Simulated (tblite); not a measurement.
**SbCl2F (SMILES [F][Sb]([Cl])[Cl]) at GFN2-xTB**

What is the vertical ionisation energy of SbCl2F at GFN2-xTB? 

Program for the calculation: tblite 0.8.0.

13 further runs of the same task are left out: 13 set aside as unsound or not needed.

## 1. The molecule

The species is SbCl2F (4 atoms), meant as a singlet with charge 0. SMILES: `[F][Sb]([Cl])[Cl]`. Geometry: relaxed at PBE0-D4/def2-TZVP.

Bond lengths: F1–Sb2 1.898 Å, Sb2–Cl3 2.327 Å, Sb2–Cl4 2.327 Å. Angles: F1–Sb2–Cl3 95.7°, F1–Sb2–Cl4 95.7°, Cl3–Sb2–Cl4 98.0°.

## 2. Energy and gradient at GFN2-xTB

File molecule.xyz:

```xyz
4
start geometry
F     -1.142100    -0.596000     1.120700
Sb     0.122200     0.662200     0.470900
Cl     1.812500    -0.888000     0.077500
Cl    -0.737100     0.761500    -1.689300
```

File run.py:

```python
# GFN2-xTB energy and gradient
import json
import numpy as np
from tblite.interface import Calculator
from tblite.interface import symbols_to_numbers

symbols = list(map(str, np.loadtxt("molecule.xyz", skiprows=2, usecols=0, dtype=str, ndmin=1)))
numbers = np.array(symbols_to_numbers(symbols))
positions = np.loadtxt("molecule.xyz", skiprows=2, usecols=(1, 2, 3), ndmin=2) / 0.52917721

calculator = Calculator("GFN2-xTB", numbers, positions, charge=0, uhf=0)
calculator.set("verbosity", 0)
calculator.set("accuracy", 0.1)
calculator.add("spin-polarization", 1.0)
result = calculator.singlepoint()

print(f"Total energy: {result.get('energy'):.8f} Eh")
eps = np.atleast_2d(result.get("orbital-energies")) * 27.211386
occ = np.atleast_2d(result.get("orbital-occupations"))
filled = occ.sum(axis=0) if eps.shape[0] == 1 else occ[0]
homo = np.nonzero(filled > 0.5)[0].max()
print("  MO   occupation   energy/eV")
for i in range(max(0, homo - 4), min(eps.shape[1], homo + 5)):
    print(f"{i + 1:4d} {filled[i]:10.4f} {eps[0, i]:12.4f}")
mu = result.get("dipole") * 2.541746
print(f"Dipole moment: {np.linalg.norm(mu):.4f} D, components " + " ".join(f"{c:.4f}" for c in mu))
q = result.get("charges")
g = result.get("gradient")
print("atom     charge      dE/dx        dE/dy        dE/dz   (Eh/bohr)")
for i, s in enumerate(symbols):
    print(f"{s:<2}{i + 1:<3} {q[i]:9.4f} {g[i, 0]:12.7f} {g[i, 1]:12.7f} {g[i, 2]:12.7f}")
print(f"gradient norm {np.linalg.norm(g):.6f} Eh/bohr")
out = {k: np.asarray(result.get(k)).tolist() for k in ("energy", "gradient", "charges", "dipole", "orbital-energies", "orbital-occupations")}
out.update(symbols=symbols, positions=(positions * 0.529177210903).tolist())
json.dump(out, open("results.json", "w"))
```

On the command line:

```console
$ python run.py
```

Log:

```text
Total energy: -16.18971422 Eh
  MO   occupation   energy/eV
   9     1.0000     -12.9565
  10     1.0000     -12.5631
  11     1.0000     -12.4829
  12     1.0000     -12.3433
  13     1.0000     -12.1898
  14     0.0000      -7.3934
  15     0.0000      -7.2929
  16     0.0000      -4.9448
  17     0.0000      -0.1658
Dipole moment: 2.8144 D, components 0.9610 2.4778 0.9262
atom     charge      dE/dx        dE/dy        dE/dz   (Eh/bohr)
F 1     -0.2695    0.0156368    0.0185182   -0.0052755
Sb2      0.4977   -0.0168103   -0.0254746    0.0004579
Cl3     -0.1141   -0.0007485    0.0043408    0.0014799
Cl4     -0.1141    0.0019221    0.0026157    0.0033377
gradient norm 0.039878 Eh/bohr
```

It took 0.28 s on 1 thread of Intel Xeon at 2.70GHz, shared host.

## 3. The doublet cation, same level

File run.py:

```python
"""GFN2-xTB energy and gradient with ASE"""
import json
import numpy as np
from ase import Atom, Atoms
from tblite.ase import TBLite
from ase.units import kJ, mol as mol_
from ase.units import Debye

atoms = Atoms([
    Atom("F", (-1.142100, -0.596000, 1.120700)),
    Atom("Sb", (0.122200, 0.662200, 0.470900)),
    Atom("Cl", (1.812500, -0.888000, 0.077500)),
    Atom("Cl", (-0.737100, 0.761500, -1.689300)),
])
start = atoms.get_positions()

atoms.calc = TBLite(
    method="GFN2-xTB",
    charge=1,
    multiplicity=2,
    accuracy=0.1,
    spin_polarization=1.0,
    verbosity=0,
)
print(f"Potential energy: {atoms.get_potential_energy() / (kJ / mol_):.6f} kJ/mol")
print(f"Dipole: {np.linalg.norm(atoms.get_dipole_moment()) / Debye:.4f} D")
print("Charges:", np.round(atoms.get_charges(), 4))
print("Forces (eV/angstrom):")
for a, F in zip(atoms, atoms.get_forces()):
    print(f"{a.symbol:<2} {F[0]:11.6f} {F[1]:11.6f} {F[2]:11.6f}")
json.dump(dict(energy=atoms.get_potential_energy(), forces=atoms.get_forces().tolist(), dipole=atoms.get_dipole_moment().tolist(), charges=atoms.get_charges().tolist(),
               symbols=atoms.get_chemical_symbols(), start=start.tolist(), final=atoms.positions.tolist()), open("results.json", "w"))
```

On the command line:

```console
$ python run.py
```

Log:

```text
Potential energy: -41043.033759 kJ/mol
Dipole: 3.9800 D
Charges: [-0.134   0.6274  0.2533  0.2533]
Forces (eV/angstrom):
F    -0.546127   -0.524134    0.298750
Sb    0.501495    0.543461   -0.215587
Cl    0.306737   -0.193625    0.155673
Cl   -0.262106    0.174298   -0.238837
```

It took 0.39 s on 1 thread of Intel Xeon at 2.70GHz, shared host.

## 4. What came out

At GFN2-xTB:

| quantity | value |
| --- | --- |
| singlet SbCl2F: total energy | -16.18971 Eh |
| singlet SbCl2F: dipole moment | 2.81 D |
| singlet SbCl2F: HOMO energy | -12.19 eV |
| singlet SbCl2F: LUMO energy | -7.39 eV |
| singlet SbCl2F: HOMO–LUMO gap | 4.80 eV |
| singlet SbCl2F: largest force on an atom | 1.570 eV/Å |
| doublet cation: total energy | -15.63247 Eh |
| doublet cation: largest force on an atom | 0.814 eV/Å |
| vertical ionisation energy (to the doublet cation) | 15.164 eV |

**Reading.** Removing an electron at fixed nuclei costs 15.16 eV (1463 kJ/mol). The largest force (singlet SbCl2F) is 1.57 eV/Å: the shape isn't a stationary point for this species at this level. No empirical shift is applied, and without it xTB methods put this difference several eV too high.
